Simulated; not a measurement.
**TiSi: magnetic states**

This session on TiSi sets out to find which magnetic order is lowest, then follow the energy without spin against volume.

Computed with an electronic-structure code (DFT r2SCAN, scalar-relativistic, plane waves, PAW, unless a step's input says otherwise).

2 further runs of the same task are left out: 2 set aside as unsound or not needed. Runs told in other sessions of the task aren't counted.

### 1 Starting point

The structure is cubic, space group F-43m (No. 216). Conventional cell: a = 5.794 Å, b = 5.794 Å, c = 5.794 Å, α = 90.00°, β = 90.00°, γ = 90.00°. Around Ti (site symmetry -43m) lie 4 Si at 2.51 Å. Si (site symmetry -43m) is surrounded by 4 Ti at 2.51 Å.

As a file:

```
Ti Si
1.0
     0.00000    2.89685    2.89685
     2.89685    0.00000    2.89685
     2.89685    2.89685    0.00000
Ti Si
1 1
Direct
  0.00000 0.00000 0.00000
  0.25000 0.25000 0.25000
```

It is the result of an earlier relaxation at this level (volume 24.31 Å³/atom; gap on the mesh: 0.34 eV).

The structure is invented: a known structure type filled with these elements, not a reported compound.

### 2 Start: large parallel starting moments

The input, input.yaml:

```yaml
crystal:
  lattice:
    - [0.0, 2.8968475028, 2.8968475028]
    - [2.8968475028, 0.0, 2.8968475028]
    - [2.8968475028, 2.8968475028, 0.0]
  atoms:
    - { symbol: Ti, position: [0.0, 0.0, 0.0], spin: 2.5 }
    - { symbol: Si, position: [0.25, 0.25, 0.25] }
basis:
  ecutwfc: 500
kpoints:
  mp_grid: { grid: [10, 10, 10] }
hamiltonian:
  xc: r2scan
scf:
  occupations: { method: gaussian, width: 0.02 }
output:
  forces: true
  stress: true
  eigenvalues: true
  populations: true
magnetization:
  spin_polarized: true
```

Run with:

```bash
dft run input.yaml --threads 1 --pin off --max-ram 2560MiB --backend cpu --events-out ev --progress --plain --runs-dir out
```

Output, cut to the lines that bear on the results:

```text
Warning: where an SCF of this run starts from atoms to list the orders of its open shells, Ti (site 0, from 0) starts with 2.00 μB on its 3d shell, in the place of the 2.50 μB that the deck gives it: its open shells can hold no more by Hund's first rule. To start from spheres of the given [...]
Warning: RAYON_NUM_THREADS=1 ignored (pool sized by the plan → 1); use --threads N
[...]
Pseudopotentials: kind: paw
Pseudopotential: Ti, paw, valence charge 12, recommended cutoff 500 eV (meta_gga), Ti.paw
Pseudopotential: Si, paw, valence charge 4, recommended cutoff 500 eV (meta_gga), Si.paw
Functional definition: r2SCAN
[...]
Crystal: 2 atoms, lattice volume = 48.619 Å³
Basis set: ecut = 500 eV, 1243 PW (Γ), exchange–correlation on 120×120×120 points (64 copies of the dense FFT grid, shifted against one another)
Bands: 14, of which v1, the nominal top of the filled ones, is band 8 counted from 1 (7 counted from 0)
Symmetry: 24 space group operations
Space group: F-43m (ITA 216), of the structure as read, at distance tolerance 3.6e-5 Å
Magnetic group: BNS 216.74 (UNI 1576), of the structure as read, at distance tolerance 3.6e-5 Å
k-points: 47 of 1000 (time reversal used)
[...]
Starting moments: Σ|m| = 2.5 μB on 1 of 2 sites
[...]
SCF iter   1: F=—  HF=-3141.324606 eV  |F-HF|=—  |Δ(HF+E_count)|=         —  Δρ=5.82e-2 (↑5.82e-2 ↓2.84e-2)  dr2=1.71e0  dr2_τ=4.04e-2  dr2_m=6.43e-1  M=0.687 μB ∫|m|=1.004 μB  β_m=0.46  ethr=3.10e-3  ⟨swp⟩=6.0  Hψ=8126  notcnv=0
[...]
spin=Collinear: Kerker preconditioning applied to the charge; magnetization (m = ρ↑ − ρ↓) channel mixes plain (no charge-response kernel on spin).
[...]
SCF iter  19: F=-3142.302123 eV  HF=-3142.302123 eV  |F-HF|=1.34e-9  |Δ(HF+E_count)|=  4.92e-10  Δρ=9.09e-7 (↑6.90e-7 ↓9.09e-7)  dr2=1.76e-9  dr2_τ=1.27e-11  dr2_m=8.40e-12  M=0.000 μB ∫|m|=0.000 μB  ethr=8.26e-12  ⟨swp⟩=2.8  Hψ=2584  notcnv=0
[...]
WARN: the starting moments were not kept: the SCF closed with an absolute magnetisation of 1.2e-5 μB, where they sum to 2.5 μB in size (1 site). That is at most 0.1 of that sum. Measured as dr2_m measures the in/out step, that magnetisation stands 3.0e-11 eV from none, at or under the [...]
this state was not tested for a lower state beside it, because the mixer in use, unlike msr1, does not test its closes by its own steps (another_mixer; see scf.mixing.algorithm and scf.lower_state_search)
SCF converged after 19 iterations
Magnetization: 0.0000 μB (8.0000 up, 8.0000 down)
Absolute magnetization: 0.0000 μB (∫|ρ↑−ρ↓|, with the PAW one-centre terms)
Spin contamination: 0.0000 ħ² per cell (⟨S²⟩ above its minimum at these occupations)
Per-site moments (μB) at R_I (Å): [(5.236354824629785e-6, 1.034856705429654), (-3.1216476194055174e-6, 1.034856705429654)]
Free energy (F): -3142.302123 eV
[...]
E sigma→0 (E₀):  -3142.302123 eV
Fermi energy:    5.900554 eV
[...]
--- Forces (eV/Å), atoms counted from 1 ---
  atom   1  Ti     0.00000000    -0.00000000     0.00000000
  atom   2  Si     0.00000000    -0.00000000     0.00000000
[...]
--- Stress (GPa, compression-positive) ---
        0.001492      -0.000000      -0.000000
        0.000000       0.001492       0.000000
       -0.000000       0.000000       0.001492
  P = ⅓ Tr σ = 0.0015 GPa (0.015 kbar)
--- Band table (eV; the first three rows and the last of 94) ---
  k-point 0 ↑: bands = ["-53.4313", "-28.6223", "-28.6223", "-28.6223", "-2.4232", "4.7877", "4.7877", "4.7877", "7.1787", "7.1787", "12.1661", "12.2577", "12.2577", "12.2577"]
[...]
--- Löwdin populations: 2 sites ---
  site symbol       q [e]    m [muB]
     0     Ti     11.1247     0.0000
     1     Si      4.8152    -0.0000
  spilling = 0.003753 (of n_electrons = 16.000000)
```

Run time: 41 s. Hardware: 1 thread of Intel Xeon Platinum 8259CL at 2.50GHz (Skylake/Cascade Lake), shared host; peak memory 0.58 GiB.

Result: -1571.1511 eV/atom at zero smearing, pressure 0.00 GPa and a gap of 0.34 eV on the mesh. The moments have vanished. The log warns that the starting moments were lost; that the state wasn't tested for a lower one.

### 3 Start: antiferromagnetic, doubled cell, propagation vector (0, 0, 1/2)

The input, input.yaml:

```yaml
crystal:
  lattice:
    - [0.0, 2.8968475028, 2.8968475028]
    - [2.8968475028, 0.0, 2.8968475028]
    - [5.7936950057, 5.7936950057, 0.0]
  atoms:
    - { symbol: Ti, position: [1.0, 0.0, 0.0], spin: 1.0 }
    - { symbol: Si, position: [0.25, 0.25, 0.125] }
    - { symbol: Ti, position: [1.0, 0.0, 0.5], spin: -1.0 }
    - { symbol: Si, position: [0.25, 0.25, 0.625] }
basis:
  ecutwfc: 500
kpoints:
  mp_grid: { grid: [10, 10, 5] }
hamiltonian:
  xc: r2scan
scf:
  occupations: { method: gaussian, width: 0.02 }
output:
  forces: true
  stress: true
  eigenvalues: true
  populations: true
magnetization:
  spin_polarized: true
```

Run with:

```bash
dft run input.yaml --threads 1 --pin off --max-ram 2560MiB --backend cpu --events-out ev --progress --plain --runs-dir out
```

Output, cut to the lines that bear on the results:

```text
Warning: RAYON_NUM_THREADS=1 ignored (pool sized by the plan → 1); use --threads N
[...]
[... 4 set-up lines as earlier in the session ...]
[...]
Crystal: 4 atoms, lattice volume = 97.238 Å³
Basis set: ecut = 500 eV, 2467 PW (Γ), exchange–correlation on 120×120×240 points (64 copies of the dense FFT grid, shifted against one another)
Bands: 21, of which v1, the nominal top of the filled ones, is band 16 counted from 1 (15 counted from 0)
Symmetry: 6 space group operations
Space group: R3m (ITA 160), of the structure as read, at distance tolerance 4.6e-5 Å
Magnetic group: BNS 160.68 (UNI 1298), of the structure as read, at distance tolerance 4.6e-5 Å
k-points: 58 of 500 (time reversal used)
[...]
Starting moments: Σ|m| = 2 μB on 2 of 4 sites
[...]
WARN: the starting moments were not kept: the SCF closed with an absolute magnetisation of 1.9e-5 μB, where they sum to 2 μB in size (2 sites). That is at most 0.1 of that sum. Measured as dr2_m measures the in/out step, that magnetisation stands 3.8e-11 eV from none, at or under the [...]
Spin contamination: 0.0000 ħ² per cell (⟨S²⟩ above its minimum at these occupations)
Per-site moments (μB) at R_I (Å): [(-3.6825117299902167e-6, 1.0348567054316387), (7.293102782493274e-7, 1.0348567054316387), (3.682511729990217e-6, 1.0348567054316387), (-7.293102782493275e-7, 1.0348567054316387)]
Free energy (F): -6284.604245 eV
[...]
E sigma→0 (E₀):  -6284.604245 eV
Fermi energy:    5.900565 eV
[...]
--- Forces (eV/Å), atoms counted from 1 ---
  atom   1  Ti    -0.00000029    -0.00000029     0.00000029
  atom   2  Si    -0.00000031    -0.00000031     0.00000031
  atom   3  Ti    -0.00000029    -0.00000029     0.00000029
  atom   4  Si    -0.00000031    -0.00000031     0.00000031
[...]
--- Stress (GPa, compression-positive) ---
        0.001521       0.000001      -0.000001
        0.000001       0.001521      -0.000001
       -0.000001      -0.000001       0.001521
  P = ⅓ Tr σ = 0.0015 GPa (0.015 kbar)
--- Band table (eV; the first three rows and the last of 116) ---
[... band rows left out ...]
[...]
--- Löwdin populations: 4 sites ---
  site symbol       q [e]    m [muB]
     0     Ti     11.1247    -0.0000
     1     Si      4.8152     0.0000
     2     Ti     11.1247     0.0000
     3     Si      4.8152    -0.0000
  spilling = 0.003753 (of n_electrons = 32.000000)
```

Wall time 2.8 min (1 thread of Intel Xeon Platinum 8259CL at 2.50GHz (Skylake/Cascade Lake), shared host); peak memory 0.77 GiB.

Read-out: -1571.1511 eV/atom at zero smearing, pressure 0.00 GPa and a gap of 0.34 eV on the mesh. The moments have vanished. The log warns that the starting moments were lost.

### 4 Which state is lowest

All runs keep the base geometry. A propagation vector, in units of the reciprocal vectors, doubles the cell. Energies are extrapolated to zero smearing. Site moments are spin moments in atom-centred spheres that scale with the neighbour distance.

| start | ends | energy above the lowest (meV/atom) | site moments (μB) | gap on the mesh (eV) | pressure (GPa) | CPU time |
| --- | --- | --- | --- | --- | --- | --- |
| no spin | non-magnetic (imposed) | 0.00 | none | 0.34 | 0.0 | 40 s |
| large parallel starting moments | non-magnetic | 0.00 | none over 0.05 | 0.34 | 0.0 | 40 s |
| antiferromagnetic, doubled cell, propagation vector (0, 0, 1/2) | non-magnetic | 0.00 | none over 0.05 | 0.34 | 0.0 | 2.8 min |

### 5 V/V0 = 1.06, start: no spin polarisation

The input, input.yaml:

```yaml
crystal:
  lattice:
    - [0.0, 2.9536628585, 2.9536628585]
    - [2.9536628585, 0.0, 2.9536628585]
    - [2.9536628585, 2.9536628585, 0.0]
  atoms:
    - { symbol: Ti, position: [0.0, 0.0, 0.0] }
    - { symbol: Si, position: [0.25, 0.25, 0.25] }
basis:
  ecutwfc: 500
kpoints:
  mp_grid: { grid: [10, 10, 10] }
hamiltonian:
  xc: r2scan
scf:
  occupations: { method: gaussian, width: 0.02 }
output:
  forces: true
  stress: true
  eigenvalues: true
```

Run with:

```bash
dft run input.yaml --threads 1 --pin off --max-ram 2560MiB --backend cpu --events-out ev --progress --plain --runs-dir out
```

Output, cut to the lines that bear on the results:

```text
Warning: RAYON_NUM_THREADS=1 ignored (pool sized by the plan → 1); use --threads N
[...]
[... 4 set-up lines as earlier in the session ...]
[...]
Crystal: 2 atoms, lattice volume = 51.536 Å³
Basis set: ecut = 500 eV, 1363 PW (Γ), exchange–correlation on 128×128×128 points (64 copies of the dense FFT grid, shifted against one another)
Bands: 12, of which v1, the nominal top of the filled ones, is band 8 counted from 1 (7 counted from 0)
[... 1 set-up line as earlier in the session ...]
Space group: F-43m (ITA 216), of the structure as read, at distance tolerance 3.7e-5 Å
k-points: 47 of 1000 (time reversal used)
[...]
SCF iter   1: F=—  HF=-3142.280900 eV  |F-HF|=—  |Δ(HF+E_count)|=         —  Δρ=2.02e-2  dr2=3.17e-1  dr2_τ=2.40e-2  ethr=1.77e-3  ⟨swp⟩=6.3  Hψ=3639  notcnv=0
[...]
SCF iter   8: F=-3142.268919 eV  HF=-3142.268919 eV  |F-HF|=5.22e-9  |Δ(HF+E_count)|=   6.31e-9  Δρ=3.23e-6  dr2=8.21e-9  dr2_τ=1.30e-10  ethr=8.15e-11  ⟨swp⟩=1.9  Hψ=1731  notcnv=0
[...]
SCF converged after 8 iterations
Free energy (F): -3142.268919 eV
[...]
E sigma→0 (E₀):  -3142.268919 eV
Fermi energy:    5.365467 eV
[...]
--- Forces (eV/Å), atoms counted from 1 ---
  atom   1  Ti     0.00000000    -0.00000000    -0.00000000
  atom   2  Si     0.00000000    -0.00000000     0.00000000
[...]
--- Stress (GPa, compression-positive) ---
       -3.491141      -0.000000      -0.000000
       -0.000000      -3.491141       0.000000
       -0.000000       0.000000      -3.491141
  P = ⅓ Tr σ = -3.4911 GPa (-34.911 kbar)
--- Band table (eV; the first three rows and the last of 47) ---
  k-point 0: bands = ["-54.0996", "-29.2792", "-29.2792", "-29.2792", "-2.7645", "4.3063", "4.3063", "4.3063", "6.5955", "6.5955", "11.2521", "11.3423"]
[...]
```

Wall time 11 s (1 thread of Intel Xeon Platinum 8259CL at 2.50GHz (Skylake/Cascade Lake), shared host); peak memory 0.56 GiB.

Result: -1571.1345 eV/atom at zero smearing, pressure -3.49 GPa and a gap of 0.41 eV on the mesh.

[end of part 1 of 2]
